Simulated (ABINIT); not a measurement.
# GdO (Pm-3m) in ABINIT: notebook, part 2 of 2

ABINIT 10.8.3 (patched build).

## (3) Single point, PBEsol+U, collinear spin, ferromagnetic start

Input file run.abi:

```
pp_dirpath "./"
pseudos "Gd.GGA_PBE-dft.xml, O.GGA_PBE-dft.xml"

acell 3*1.0
rprim
     5.2946606586     0.0000000000     0.0000000000
     0.0000000000     5.2946606586     0.0000000000
     0.0000000000     0.0000000000     5.2946606586
ntypat 2
znucl 64 8
natom 2
typat 1 2
xred
     0.0000000000     0.0000000000     0.0000000000
     0.5000000000     0.5000000000     0.5000000000

ecut 16.0
pawecutdg 32.0
pawxcdev 0

kptopt 1
ngkpt 7 7 7
nshiftk 1
shiftk 0.0 0.0 0.0

ixc -116133

nband 21
occopt 7
tsmear 0.05 eV

nsppol 2
spinat
     0.0000000000     0.0000000000     7.0000000000
     0.0000000000     0.0000000000     0.0000000000

usepawu 1
lpawu 3 -1
upawu 3.0 0.0 eV
jpawu 0.0 0.0 eV

nstep 100
tolvrs 1.0e-9

iomode 3
prtwf 0
prtden 0
prteig 0
prtebands 0
enunit 1
```

Potentials or basis: unnamed-code PAW PBE default generated set, frozen core.

Started as:

```bash
abinit run.abi > log 2>&1
```

run.abo:

```text
[... set-up lines left out ...]
 ETOT  1  -87.037380138470    -8.704E+01 1.038E+01 2.143E+02 7.434E-01 7.434E-01
 ETOT  2  -131.43823435636    -4.440E+01 7.741E-01 1.400E+03 6.955E-01 4.784E-02
 ETOT  3  -125.37677185622     6.061E+00 2.253E+00 1.343E+02 5.270E+00 5.222E+00
 ETOT  4  -127.81397779789    -2.437E+00 1.767E+00 5.714E+01 7.033E-01 5.926E+00
 ETOT  5  -128.06088152589    -2.469E-01 7.004E-01 4.830E+01 8.561E-02 6.011E+00
 ETOT  6  -128.74890074406    -6.880E-01 2.920E-01 7.759E+01 9.283E-01 6.939E+00
 ETOT  7  -128.70216219132     4.674E-02 5.130E-02 5.214E+01 1.031E-01 7.042E+00
 ETOT  8  -128.77094019725    -6.878E-02 1.271E-01 3.938E+01 3.542E-02 7.078E+00
 ETOT  9  -128.76676128644     4.179E-03 3.505E-02 1.535E+01 2.577E-02 7.104E+00
 ETOT 10  -128.80142342928    -3.466E-02 1.725E-01 2.697E+00 3.217E-02 7.136E+00
[... 5 lines left out ...]
 ETOT 16  -128.80530843678    -1.212E-05 1.220E-03 8.308E-05 1.222E-03 7.159E+00
 ETOT 17  -128.80531444118    -6.004E-06 3.209E-03 6.075E-04 2.333E-04 7.159E+00
 ETOT 18  -128.80531275481     1.686E-06 2.131E-04 4.179E-05 9.936E-05 7.159E+00
 ETOT 19  -128.80531263819     1.166E-07 5.870E-04 2.830E-06 8.186E-05 7.159E+00
 ETOT 20  -128.80531263983    -1.635E-09 3.846E-05 1.897E-06 1.928E-05 7.159E+00
 ETOT 21  -128.80531263560     4.227E-09 1.033E-04 1.450E-06 3.344E-05 7.159E+00
 ETOT 22  -128.80531263009     5.509E-09 1.069E-05 1.983E-07 6.699E-06 7.159E+00
 ETOT 23  -128.80531262931     7.834E-10 1.837E-05 7.608E-09 1.125E-06 7.159E+00
 ETOT 24  -128.80531262943    -1.220E-10 5.657E-06 2.836E-09 1.851E-06 7.159E+00
 ETOT 25  -128.80531262943     1.734E-12 3.375E-06 7.521E-10 6.003E-08 7.159E+00

 At SCF step   25       nres2   =  7.52E-10 < tolvrs=  1.00E-09 =>converged.

 Cartesian components of stress tensor (hartree/bohr^3)
  sigma(1 1)= -1.31874958E-03  sigma(3 2)=  0.00000000E+00
  sigma(2 2)= -1.31874958E-03  sigma(3 1)=  0.00000000E+00
  sigma(3 3)= -1.31874958E-03  sigma(2 1)=  0.00000000E+00

--- !ResultsGS
iteration_state: {dtset: 1, }
comment   : Summary of ground state results
lattice_vectors:
- [  5.2946607,   0.0000000,   0.0000000, ]
- [  0.0000000,   5.2946607,   0.0000000, ]
- [  0.0000000,   0.0000000,   5.2946607, ]
lattice_lengths: [   5.29466,    5.29466,    5.29466, ]
lattice_angles: [ 90.000,  90.000,  90.000, ] # degrees, (23, 13, 12)
lattice_volume:   1.4842751E+02
convergence: {deltae:  1.734E-12, res2:  7.521E-10, residm:  3.375E-06, diffor: null, }
etotal    :  -1.28805313E+02
entropy   :   0.00000000E+00
fermie    :   4.67768106E-01
cartesian_stress_tensor: # hartree/bohr^3
- [ -1.31874958E-03,   0.00000000E+00,   0.00000000E+00, ]
- [  0.00000000E+00,  -1.31874958E-03,   0.00000000E+00, ]
- [  0.00000000E+00,   0.00000000E+00,  -1.31874958E-03, ]
pressure_GPa:   3.8799E+01
[... 80 lines left out ...]
   9.23642   15.50780   20.21509   20.21509   20.21509
 prteigrs : prtvol=0 or 1, do not print more k-points.

 Eigenvalues (   eV  ) for nkpt=  20  k points, SPIN DOWN:
 kpt#   1, nband= 21, wtk=  0.00292, kpt=  0.0000  0.0000  0.0000 (reduced coord)
 -30.41810   -8.28162   -7.07424   -7.07424   -7.07424    8.18823    8.18823    8.18823
  10.29429   10.29429   14.24321   14.24321   14.24321   14.63756   14.86903   14.86903
  14.86903   16.45437   21.63029   21.63029   21.63029
 prteigrs : prtvol=0 or 1, do not print more k-points.

--- !EnergyTerms
iteration_state     : {dtset: 1, }
comment             : Components of total free energy in Hartree
kinetic             :  2.19435918843923E+01
hartree             :  2.33427677932113E+01
xc                  : -1.14724238190624E+01
Ewald energy        : -1.12816036680148E+02
psp_core            :  9.50396340899927E+00
local_psp           : -6.37589900984321E+01
PAW spherical_terms :  4.45183734558828E+00
internal            : -1.28805290165452E+02
'-kT*entropy'       : -2.60783422657915E-05
total_energy        : -1.28805316243794E+02
total_energy_eV     : -3.50497121084561E+03
...

--- !EnergyTermsDC
iteration_state     : {dtset: 1, }
comment             : '"Double-counting" decomposition of free energy'
band_energy         : -1.48131552902215E+00
Ewald energy        : -1.12816036680148E+02
psp_core            :  9.50396340899927E+00
xc_dc               : -2.17240037682541E+01
PAW spherical_terms : -2.28789398266250E+00
internal            : -1.28805286551088E+02
'-kT*entropy'       : -2.60783422657915E-05
total_energy_dc     : -1.28805312629430E+02
total_energy_dc_eV  : -3.50497111249376E+03
...

--- !EnergyTermsWithPAWCore
iteration_state     : {dtset: 1, }
comment             : 'Components of total free energy, including PAW core contributions'
Total energy        : -1.06900000862307E+04
Total energy DC     : -1.06900000826163E+04
Total energy (eV)   : -2.90889721315994E+05
Total energy DC (eV): -2.90889721217642E+05
...

 Cartesian components of stress tensor (hartree/bohr^3)
  sigma(1 1)= -1.31874958E-03  sigma(3 2)=  0.00000000E+00
  sigma(2 2)= -1.31874958E-03  sigma(3 1)=  0.00000000E+00
  sigma(3 3)= -1.31874958E-03  sigma(2 1)=  0.00000000E+00

-Cartesian components of stress tensor (GPa)         [Pressure=  3.8799E+01 GPa]
- sigma(1 1)= -3.87989522E+01  sigma(3 2)=  0.00000000E+00
- sigma(2 2)= -3.87989522E+01  sigma(3 1)=  0.00000000E+00
- sigma(3 3)= -3.87989522E+01  sigma(2 1)=  0.00000000E+00

== END DATASET(S) ==============================================================
================================================================================

 -outvars: echo values of variables after computation  --------
            acell      1.0000000000E+00  1.0000000000E+00  1.0000000000E+00 Bohr
           etotal     -1.2880531263E+02
            fcart     -0.0000000000E+00 -0.0000000000E+00 -0.0000000000E+00
                      -0.0000000000E+00 -0.0000000000E+00 -0.0000000000E+00
            rprim      5.2946606586E+00  0.0000000000E+00  0.0000000000E+00
                       0.0000000000E+00  5.2946606586E+00  0.0000000000E+00
                       0.0000000000E+00  0.0000000000E+00  5.2946606586E+00
           strten     -1.3187495796E-03 -1.3187495796E-03 -1.3187495795E-03
                       0.0000000000E+00  0.0000000000E+00  0.0000000000E+00
           xangst      0.0000000000E+00  0.0000000000E+00  0.0000000000E+00
                       1.4009068790E+00  1.4009068790E+00  1.4009068790E+00
             xred      0.0000000000E+00  0.0000000000E+00  0.0000000000E+00
                       5.0000000000E-01  5.0000000000E-01  5.0000000000E-01
 Calculation completed.
```

Run time: 2.3 min. Hardware: 1 thread of Arm Neoverse V2, shared host; peak memory 0.3 GiB.

Results:

| Property | Result |
| --- | --- |
| Free energy | -3504.9711 eV |
| Pressure | 38.8 GPa |
| Band gap on the k mesh | none (metal or under the smearing width) |
| Net moment | 7.22 μB per cell |
| Site moments | Gd +7.16; O -0.01 μB |
| Valence electrons inside the program's atomic spheres | Gd 16.43; O 5.76 |

Levels at points of the mesh, in eV from the Fermi level:
Spin up:
| k point | band 12 | band 13 | band 14 | band 15 | band 16 | band 17 | band 18 | band 19 | band 20 | band 21 |
| --- | --- | --- | --- | --- | --- | --- | --- | --- | --- | --- |
| (0.00, 0.00, 0.00) | -6.30 | -4.08 | -4.08 | -4.08 | -3.49 | -3.49 | 2.78 | 7.49 | 7.49 | 7.49 |
Spin down:
| k point | band 4 | band 5 | band 6 | band 7 | band 8 | band 9 | band 10 | band 11 | band 12 | band 13 |
| --- | --- | --- | --- | --- | --- | --- | --- | --- | --- | --- |
| (0.00, 0.00, 0.00) | -19.80 | -19.80 | -4.54 | -4.54 | -4.54 | -2.43 | -2.43 | 1.51 | 1.51 | 1.51 |

Eigenvalues of the final occupation matrices:
```tsv
site	spin	trace	eigenvalues
atom 1	1	6.97	0.99 0.99 0.99 0.99 0.99 0.99 1.01
atom 1	2	0.12	0.01 0.01 0.01 0.02 0.02 0.02 0.03
```

Caveat: the pressure on the cell as given is tens of GPa; the PAW data sets were made with another functional, which shifts forces and pressure a little; spin-orbit coupling is left out, which moves the levels of the heavy elements; a cell with one magnetic atom can't hold antiferromagnetic order, which such compounds often take. The state reached can hang on the start; a lower one may exist.

## (4) Single point, LDA+U, collinear spin, antiferromagnetic start (cell doubled along its third vector)

Input file run.abi:

```
pp_dirpath "./"
pseudos "Gd.GGA_PBE-dft.xml, O.GGA_PBE-dft.xml"

acell 5.2946606586 5.2946606586 10.5893213172
rprim
     1.0000000000     0.0000000000     0.0000000000
     0.0000000000     1.0000000000     0.0000000000
     0.0000000000     0.0000000000     1.0000000000
ntypat 2
znucl 64 8
natom 4
typat 1 1 2 2
xcart
     0.0000000000     0.0000000000     0.0000000000
     0.0000000000     0.0000000000     5.2946606586
     2.6473303293     2.6473303293     2.6473303293
     2.6473303293     2.6473303293     7.9419909879

ecut 435.382180 eV
pawecutdg 32.0

kptopt 1
ngkpt 7 7 4
nshiftk 1
shiftk 0.0 0.0 0.0

ixc 7

nband 36
occopt 7
tsmear 0.00183747

nsppol 2
spinat
     0.0000000000     0.0000000000     7.0000000000
     0.0000000000     0.0000000000    -7.0000000000
     0.0000000000     0.0000000000     0.0000000000
     0.0000000000     0.0000000000     0.0000000000

usepawu 1
lpawu 3 -1
upawu 3.0 0.0 eV
jpawu 0.0 0.0 eV

nstep 100
tolvrs 1.0e-9

iomode 3
prtwf 0
prtden 0
prteig 0
prtebands 0
prtvol 2
```

Started as:

```bash
abinit run.abi > log 2>&1
```

Wall time 4.6 min (1 thread of Arm Neoverse V2, shared host); peak memory 0.21 GiB.

Results (log left out):

| Property | Result |
| --- | --- |
| Free energy | -7026.0943 eV |
| Pressure | 32.3 GPa |
| Band gap on the k mesh | none (metal or under the smearing width) |
| Net moment | 0.00 μB per cell |
| Site moments | Gd +7.09, -7.09; O +0.00 μB |
| Valence electrons inside the program's atomic spheres | Gd 16.43; O 5.76 |

Stress tensor (GPa, compression positive):
```
33.42  0.00  0.00
 0.00 33.42  0.00
 0.00  0.00 30.08
```

Levels at points of the mesh, in eV from the Fermi level:
Spin up:
| k point | band 20 | band 21 | band 22 | band 23 | band 24 | band 25 | band 26 | band 27 | band 28 | band 29 |
| --- | --- | --- | --- | --- | --- | --- | --- | --- | --- | --- |
| (0.00, 0.00, 0.00) | -5.94 | -4.42 | -4.36 | -4.36 | -3.18 | -3.03 | -1.32 | 0.96 | 1.42 | 1.42 |
| (0.00, 0.00, 0.50) | -5.28 | -5.28 | -4.84 | -4.84 | -2.88 | -1.81 | -0.21 | 1.07 | 1.37 | 1.37 |
Spin down:
```tsv
k point	band 21	band 22	band 23	band 24	band 25	band 26	band 27	band 28
(0.00, 0.00, 0.00)	-4.42	-4.36	-4.36	-3.18	-3.03	-1.32	0.96	1.42
(0.00, 0.00, 0.50)	-5.28	-4.84	-4.84	-2.88	-1.81	-0.21	1.07	1.37
```

Eigenvalues of the final occupation matrices:
```
  site  spin  trace                         eigenvalues
atom 1     1   6.97  0.99 0.99 0.99 0.99 0.99 0.99 1.01
atom 1     2   0.13  0.01 0.01 0.01 0.02 0.02 0.03 0.03
atom 2     1   0.13  0.01 0.01 0.01 0.02 0.02 0.03 0.03
atom 2     2   6.97  0.99 0.99 0.99 0.99 0.99 0.99 1.01
```

Caveat: the pressure on the cell as given is tens of GPa; the PAW data sets were made with another functional, which shifts forces and pressure a little; spin-orbit coupling is left out, which moves the levels of the heavy elements.

## (5) The runs side by side

```tsv
level	spin	cell	k mesh	gap on the mesh (eV)	pressure (GPa)	moment (μB)
PBE+U	collinear, ferromagnetic start	as given	7 × 7 × 7	none	49.6	7.22
PBEsol+U	collinear, ferromagnetic start	as given	7 × 7 × 7	none	38.8	7.22
LDA+U	collinear, antiferromagnetic start	cell doubled along its third vector	7 × 7 × 4	none	32.3	0.00
```

Alike in all rows: task single point; potentials or basis unnamed-code PAW PBE default generated set, frozen core; Gd f U = 3 eV; cutoff (eV) 435; smearing gaussian 0.05 eV.

Caveats: the pressure on the cell as given is tens of GPa; spin-orbit coupling is left out, which moves the levels of the heavy elements; a cell with one magnetic atom can't hold antiferromagnetic order, which such compounds often take (some runs); the PAW data sets were made with another functional, which shifts forces and pressure a little (some runs).

Total energies depend on the potentials used, so only differences within one code and one set of settings carry meaning.
